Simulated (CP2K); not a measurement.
# CH5FNO2Sb (SMILES NC(O)(F)[O][SbH2]): GFN0-xTB

What is the vertical singlet–triplet gap of CH5FNO2Sb at GFN0-xTB? 

The results are computed with CP2K 2026.2.

3 further runs of the same task are left out: 3 set aside as unsound or not needed.

## (1) The structure to begin with

CH5FNO2Sb: 11 atoms, total charge 0, spin state singlet. As SMILES, `NC(O)(F)[O][SbH2]`. Geometry: a rough force-field guess. This is one conformer, not always the lowest.

Bond lengths: N1–C2 1.456 Å, C2–O3 1.373 Å, C2–F4 1.331 Å, C2–O5 1.402 Å, O5–Sb6 2.072 Å, N1–H7 0.997 Å, N1–H8 1.070 Å, O3–H9 0.996 Å, Sb6–H10 1.754 Å, Sb6–H11 1.779 Å. Some angles: N1–C2–O3 106.7°, N1–C2–F4 110.1°, N1–C2–O5 110.5°, O3–C2–F4 107.1°, O3–C2–O5 110.5°, F4–C2–O5 111.9°, C2–O5–Sb6 110.8°, C2–N1–H7 111.1°, C2–N1–H8 105.5°, C2–O3–H9 109.8°.

## (2) A single-point energy at GFN0-xTB

qs.inp

```
&GLOBAL
  PROJECT qs
  RUN_TYPE ENERGY
  PRINT_LEVEL MEDIUM
&END GLOBAL

&FORCE_EVAL
  METHOD QS
  &DFT
    CHARGE 0
    MULTIPLICITY 1
    &QS
      METHOD XTB
      EPS_DEFAULT 1.0E-10
      &XTB
        GFN_TYPE 0
        CHECK_ATOMIC_CHARGES F
      &END XTB
    &END QS
    &POISSON
      PERIODIC NONE
      POISSON_SOLVER ANALYTIC
    &END POISSON
    &SCF
      SCF_GUESS ATOMIC
      EPS_SCF 1.0E-06
      MAX_SCF 150
      ADDED_MOS 4
      &DIAGONALIZATION
        ALGORITHM STANDARD
      &END DIAGONALIZATION
      &MIXING
        METHOD DIRECT_P_MIXING
        ALPHA 0.4
      &END MIXING
    &END SCF
    &PRINT
      &MOMENTS
        PERIODIC F
        REFERENCE COM
        MAX_MOMENT 1
      &END MOMENTS
      &MO ON
        ENERGIES T
        OCCUPATION_NUMBERS T
        NDIGITS 6
        &EACH
          QS_SCF 0
        &END EACH
        ADD_LAST NUMERIC
      &END MO
      &HIRSHFELD OFF
      &END HIRSHFELD
    &END PRINT
  &END DFT
  &SUBSYS
    &CELL
      ABC [angstrom] 19 20 20.4
      PERIODIC NONE
    &END CELL
    &COORD
      SCALED T
      N    0.47369737   0.44790250   0.40570343
      C    0.47905000   0.46886250   0.47385539
      O    0.54720789   0.45709750   0.49295833
      F    0.43787632   0.43090750   0.51133578
      O    0.46271316   0.53691250   0.47998775
      Sb   0.46319211   0.56580750   0.57750245
      H    0.48286579   0.39906250   0.40109559
      H    0.42043947   0.45790250   0.39172794
      H    0.57956053   0.48796750   0.46931618
      H    0.54746579   0.60093750   0.57048775
      H    0.49962895   0.49009750   0.60827206
    &END COORD
  &END SUBSYS
&END FORCE_EVAL
```

Run with:

```console
$ OMP_NUM_THREADS=1 cp2k.psmp qs.inp > qs.out
```

The log of the run:

```text
CP2K| version string:                                       CP2K version 2026.2
[...]
 GLOBAL| Method name                                                        CP2K
[...]
 GLOBAL| Run type                                                         ENERGY
[...]
                             - Atoms:                                         11
[...]
                             - Spherical basis functions:                     39
[...]
 Number of electrons:                                                         38
[...]
 TB_DIPOLE| Moment [Debye]         -1.87693086       2.06576065       2.20728400
 TB_DIPOLE| Derivative [a.u.]       0.00000000       0.00000000       0.00000000
[...]
 ENERGY| Total FORCE_EVAL ( QS ) energy [hartree]            -20.833744366031706
[...]
```

It took 0.29 s on 1 thread of Arm Neoverse V1, shared host.

## (3) The triplet, same level

gas.inp

```
&GLOBAL
 PROJECT_NAME gas
 RUN_TYPE ENERGY
 PRINT_LEVEL MEDIUM
&END GLOBAL

&FORCE_EVAL
 METHOD QUICKSTEP
 &DFT
  CHARGE 0
  MULTIPLICITY 3
  UNRESTRICTED_KOHN_SHAM T
  &QS
   METHOD XTB
   EPS_DEFAULT 1.0E-10
   &XTB
    GFN_TYPE 0
    CHECK_ATOMIC_CHARGES F
   &END XTB
  &END QS
  &POISSON
   PERIODIC NONE
   POISSON_SOLVER ANALYTIC
  &END POISSON
  ! self-consistent field
  &SCF
   SCF_GUESS ATOMIC
   EPS_SCF 1.0E-06
   MAX_SCF 150
   ADDED_MOS 8
   &DIAGONALIZATION
    ALGORITHM STANDARD
   &END DIAGONALIZATION
   &MIXING
    METHOD DIRECT_P_MIXING
    ALPHA 0.4
   &END MIXING
  &END SCF
  &PRINT
   &MOMENTS
    PERIODIC F
    REFERENCE COM
    MAX_MOMENT 1
   &END MOMENTS
   &MO ON
    ENERGIES T
    OCCUPATION_NUMBERS T
    NDIGITS 6
    &EACH
     QS_SCF 0
    &END EACH
    ADD_LAST NUMERIC
   &END MO
   &HIRSHFELD OFF
   &END HIRSHFELD
  &END PRINT
 &END DFT
 &SUBSYS
  &CELL
   ABC [angstrom] 19 20 20.4
   PERIODIC NONE
  &END CELL
  &COORD
   SCALED T
   N    0.47369737   0.44790250   0.40570343
   C    0.47905000   0.46886250   0.47385539
   O    0.54720789   0.45709750   0.49295833
   F    0.43787632   0.43090750   0.51133578
   O    0.46271316   0.53691250   0.47998775
   Sb   0.46319211   0.56580750   0.57750245
   H    0.48286579   0.39906250   0.40109559
   H    0.42043947   0.45790250   0.39172794
   H    0.57956053   0.48796750   0.46931618
   H    0.54746579   0.60093750   0.57048775
   H    0.49962895   0.49009750   0.60827206
  &END COORD
 &END SUBSYS
&END FORCE_EVAL
```

Run with:

```console
$ OMP_NUM_THREADS=1 cp2k.psmp gas.inp > gas.out
```

The log of the run:

```text
CP2K| version string:                                       CP2K version 2026.2
[...]
 GLOBAL| Method name                                                        CP2K
[...]
 GLOBAL| Run type                                                         ENERGY
[...]
                             - Atoms:                                         11
[...]
                             - Spherical basis functions:                     39
[...]
 Number of electrons:                                                         20
[...]
 TB_DIPOLE| Moment [Debye]          2.31091589      -4.42188578      -4.76879467
 TB_DIPOLE| Derivative [a.u.]       0.00000000       0.00000000       0.00000000
[...]
 ENERGY| Total FORCE_EVAL ( QS ) energy [hartree]            -20.679429981580036
[...]
```

It took 0.26 s on 1 thread of Arm Neoverse V1, shared host.

## (4) Summary of results

At GFN0-xTB:

```
                                          quantity         value
                             singlet: total energy  -20.83374 Eh
singlet: dipole moment (from atomic charges alone)        3.56 D
                              singlet: HOMO energy     -11.33 eV
                              singlet: LUMO energy      -7.13 eV
                            singlet: HOMO–LUMO gap       4.20 eV
                        singlet: dispersion energy  -9.01 kJ/mol
                             triplet: total energy  -20.67943 Eh
triplet: dipole moment (from atomic charges alone)        6.90 D
       triplet: HOMO energy (highest over α and β)      -7.13 eV
                        triplet: dispersion energy  -9.01 kJ/mol
  vertical energy of the triplet above the singlet      4.199 eV
```

The method runs without spin polarisation, so open shells lack the exchange term that lowers high spin: such gaps come out too high and can have the wrong sign. At this shape the triplet lies 4.20 eV (97 kcal/mol) above the singlet. The dipole (singlet) comes from point charges on the atoms alone, without atomic dipoles, so it is partial. The dipole (triplet) comes from point charges on the atoms alone, without atomic dipoles, so it is partial.
